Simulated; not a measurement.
# TiGe4Mo: properties of a relaxed candidate, part 3 of 3

Aim: for this structure of TiGe4Mo, see whether it has a gap, which orbitals make up the states near it and how charge is shared, tighten the relaxation and compute its phonons.

DFT PBE, scalar-relativistic, plane waves, PAW. Earlier steps stand in the parts before.

### Step 4. Changed: ecutwfc 550 eV, xc revpbe, occupations.method tetrahedron_uncorrected, width left out

Contents of input.yaml:

```yaml
crystal:
  lattice:
    - [0.0, 4.3361095887, 4.4160549257]
    - [2.4775257399, 0.0, 4.4160549257]
    - [2.4775257399, 4.3361095887, 0.0]
  atoms:
    - { symbol: Ti, position: [0.0, 0.0, 0.0] }
    - { symbol: Ge, position: [0.3400133153, 0.6599866847, 0.3400133153] }
    - { symbol: Ge, position: [0.6599866847, 0.3400133153, 0.6599866847] }
    - { symbol: Ge, position: [0.4153516347, 0.0846483653, 0.4153516347] }
    - { symbol: Ge, position: [0.0846483653, 0.4153516347, 0.0846483653] }
    - { symbol: Mo, position: [0.75, 0.75, 0.75] }
basis:
  ecutwfc: "550 eV"
kpoints:
  mp_grid: { grid: [10, 10, 10] }
hamiltonian:
  xc: revpbe
scf:
  occupations: { method: tetrahedron_uncorrected }
output:
  forces: true
  eigenvalues: true
  stress: true
```

Command:

```sh
> dft run input.yaml --threads 1 --pin off --max-ram 2560MiB --backend cpu --events-out ev --progress --plain --runs-dir out
```

The log of the run, cut to the lines that bear on the results:

```text
Warning: RAYON_NUM_THREADS=1 ignored (pool sized by the plan → 1); use --threads N
[...]
Pseudopotentials: kind: paw
Pseudopotential: Ti, paw, valence charge 12, recommended cutoff 420 eV (normal), Ti.paw
Pseudopotential: Ge, paw, valence charge 14, recommended cutoff 420 eV (normal), Ge.paw
Pseudopotential: Mo, paw, valence charge 14, recommended cutoff 420 eV (normal), Mo.paw
Functional definition: revPBE
[...]
Crystal: 6 atoms, lattice volume = 94.882 Å³
[...]
  atom   3  Ge     0.00000000    -0.04274145     0.00000000
  atom   4  Ge    -0.00000000    -0.06753337    -0.00000000
  atom   5  Ge     0.00000000     0.06753337    -0.00000000
  atom   6  Mo     0.00000000     0.00000000     0.00000000
[...]
--- Stress (GPa, compression-positive) ---
        1.901226       0.000000       0.000000
        0.000000       2.091915       0.000000
        0.000000       0.000000       1.399737
  P = ⅓ Tr σ = 1.7976 GPa (17.976 kbar)
--- Band table (eV; the first three rows and the last of 171) ---
[...]
```

Wall time 2.7 min (1 thread of Arm Neoverse N1, shared host); peak memory 0.99 GiB.

| run | ending | energy change | pressure (GPa) | gap (eV) | force (eV/Å) | cycles | time |
| --- | --- | --- | --- | --- | --- | --- | --- |
| step 3 | converged | - | 0.0 | 0.00 | 0.00 | 43 | 18 min |
| variant | converged | not comparable | 1.8 | 0.00 | 0.07 | 8 | 2.7 min |

After a change of functional the difference of the totals has no physical meaning; the pressure goes from 0.0 to 1.8 GPa and the largest force goes from 0.00 to 0.07 eV/Å. The cutoff and smearing changed too.

### Step 5. Phonons at the zone centre

Contents of input.yaml:

```yaml
crystal:
  lattice:
    - [0.0, 4.3361095887, 4.4160549257]
    - [2.4775257399, 0.0, 4.4160549257]
    - [2.4775257399, 4.3361095887, 0.0]
  atoms:
    - { symbol: Ti, position: [0.0, 0.0, 0.0] }
    - { symbol: Ge, position: [0.3400133153, 0.6599866847, 0.3400133153] }
    - { symbol: Ge, position: [0.6599866847, 0.3400133153, 0.6599866847] }
    - { symbol: Ge, position: [0.4153516347, 0.0846483653, 0.4153516347] }
    - { symbol: Ge, position: [0.0846483653, 0.4153516347, 0.0846483653] }
    - { symbol: Mo, position: [0.75, 0.75, 0.75] }
basis:
  ecutwfc: 420
kpoints:
  mp_grid: { grid: [10, 10, 10] }
hamiltonian:
  xc: pbe
scf:
  occupations: { method: fermi_dirac, width: 0.15 }
output:
  eigenvalues: true
phonons:
  method: dfpt
  eigenvectors: true
```

Command:

```sh
> dft run input.yaml --threads 1 --pin off --max-ram 2560MiB --backend cpu --events-out ev --progress --plain --runs-dir out
```

The log of the run:

```text
Warning: RAYON_NUM_THREADS=1 ignored (pool sized by the plan → 1); use --threads N
band count auto-derived: 51 (N_el = 82.0; filled up to band 41; 50 by the electrons, moments and atoms)
zone centre: on kpoints.mp_grid the ground state, and the responses unless they are solved on pairs of k-points, stand on 282 of the mesh's 1000 k-points, reduced under 2 symmetry operations, with k and −k counted as one. Each operation leaves every solved displacement unchanged or reverses it
[... 10 set-up lines as earlier in the session ...]
Crystal: 6 atoms, lattice volume = 94.882 Å³
Basis set: ecut = 420 eV, 1881 PW (Γ), exchange–correlation on 96×96×96 points (8 copies of the dense FFT grid, shifted against one another)
Bands: 51, of which v1, the nominal top of the filled ones, is band 41 counted from 1 (40 counted from 0)
[... 1 set-up line as earlier in the session ...]
k-points: 282 of 1000 (irreducible under 2 space group operations, time reversal used)
[... 10 set-up lines as earlier in the session ...]
SCF iter   1: F=—  HF=-24637.188019 eV  |F-HF|=—  |Δ(HF+E_count)|=         —  Δρ=6.10e-3  dr2=4.39e-2  ethr=1.77e-3  ⟨swp⟩=5.8  Hψ=47793  notcnv=0
preconditioner: auto → Kerker (q_TF=auto, 2.663 Å⁻¹)  [metal: Δε(μ)=0.006 eV  Ē_g=19.310 eV  σ=0.150 eV  W_gap=0.01  n_scr=34 (ndim 8)  ℏωp=31.0 eV  f_vac=0.000  D(μ)=3.00/eV (n_scr^D=16)]
SCF iter   2: F=—  HF=-24637.186815 eV  |F-HF|=—  |Δ(HF+E_count)|=   1.20e-3  Δρ=3.29e-3  dr2=1.24e-2  ethr=5.35e-5  ⟨swp⟩=1.2  Hψ=16689  notcnv=0
SCF iter   3: F=—  HF=-24637.186208 eV  |F-HF|=—  |Δ(HF+E_count)|=   6.07e-4  Δρ=4.59e-4  dr2=2.44e-4  ethr=1.51e-5  ⟨swp⟩=2.0  Hψ=15773  notcnv=0
SCF iter   4: F=—  HF=-24637.186191 eV  |F-HF|=—  |Δ(HF+E_count)|=   1.75e-5  Δρ=1.38e-4  dr2=1.59e-5  ethr=2.97e-7  ⟨swp⟩=2.0  Hψ=23659  notcnv=0
SCF iter   5: F=—  HF=-24637.186178 eV  |F-HF|=—  |Δ(HF+E_count)|=   1.30e-5  Δρ=5.96e-5  dr2=2.53e-6  ethr=1.94e-8  ⟨swp⟩=2.0  Hψ=22445  notcnv=0
SCF iter   6: F=—  HF=-24637.186182 eV  |F-HF|=—  |Δ(HF+E_count)|=   4.00e-6  Δρ=1.18e-5  dr2=1.88e-7  ethr=3.08e-9  ⟨swp⟩=2.3  Hψ=21020  notcnv=0
SCF iter   7: F=—  HF=-24637.186182 eV  |F-HF|=—  |Δ(HF+E_count)|=   1.88e-8  Δρ=3.39e-6  dr2=1.41e-8  ethr=2.29e-10  ⟨swp⟩=2.0  Hψ=16933  notcnv=0
SCF iter   8: F=—  HF=-24637.186182 eV  |F-HF|=—  |Δ(HF+E_count)|=  3.38e-10  Δρ=6.43e-7  dr2=3.18e-10  ethr=1.72e-11  ⟨swp⟩=2.3  Hψ=21164  notcnv=0
SCF iter   9: F=—  HF=-24637.186182 eV  |F-HF|=—  |Δ(HF+E_count)|=  4.00e-11  Δρ=3.41e-7  dr2=7.47e-11  ethr=1.00e-12  ⟨swp⟩=2.0  Hψ=22429  notcnv=0
SCF iter  10: F=-24637.186182 eV  HF=-24637.186182 eV  |F-HF|=0.00e0  |Δ(HF+E_count)|=  1.02e-10  Δρ=9.44e-8  dr2=7.43e-12  ethr=1.00e-12  ⟨swp⟩=4.0  Hψ=61151  notcnv=0
SCF 1 converged in 10 iterations: F = -24637.186182 eV  dr2 = 7.43e-12
DFPT response loops at Γ: preconditioner auto → Kerker (q_TF=auto, 2.663 Å⁻¹) (partly filled bands, converged f_vac=0.000); β = 1.00, the filter's whole step (`scf.mixing.beta` (0.50) is not read by the response loops under this deck's `scf.mixing.preconditioner`; to damp them name `kerker` or `kerker_dos`, under which they read `scf.mixing.beta`, and type it under 1.00, their step now; both keys bind the ground state too); Broyden in place of MSR1
the response loops of the zone centre start from zero, take more passes and end by a threshold: the memory limit or budget leaves too little room for the subspace of the ground state's own states beside the solves, or none could be made (phonons.method)
```

Run time: 47 min. Hardware: 1 thread of Arm Neoverse N1, shared host.

Time ran out before the run ended; nothing from it is used below.

### Step 6. Results

The summary covers parts 1 to 3.

| quantity | value |
| --- | --- |
| gap | none (metal) |
| states at the Fermi level | 2.96 per eV per cell |
| Bader charges | Ti +1.19, Ge -0.39 to -0.36, Mo +0.31 e |

In words: It comes out metallic. Of the projected weight within 0.25 eV of the Fermi level, the largest part is Ti 3d (38 %) and Mo 4d (36 %). Bader charges reach 1.2 e, so charge transfer in this metal is strong.
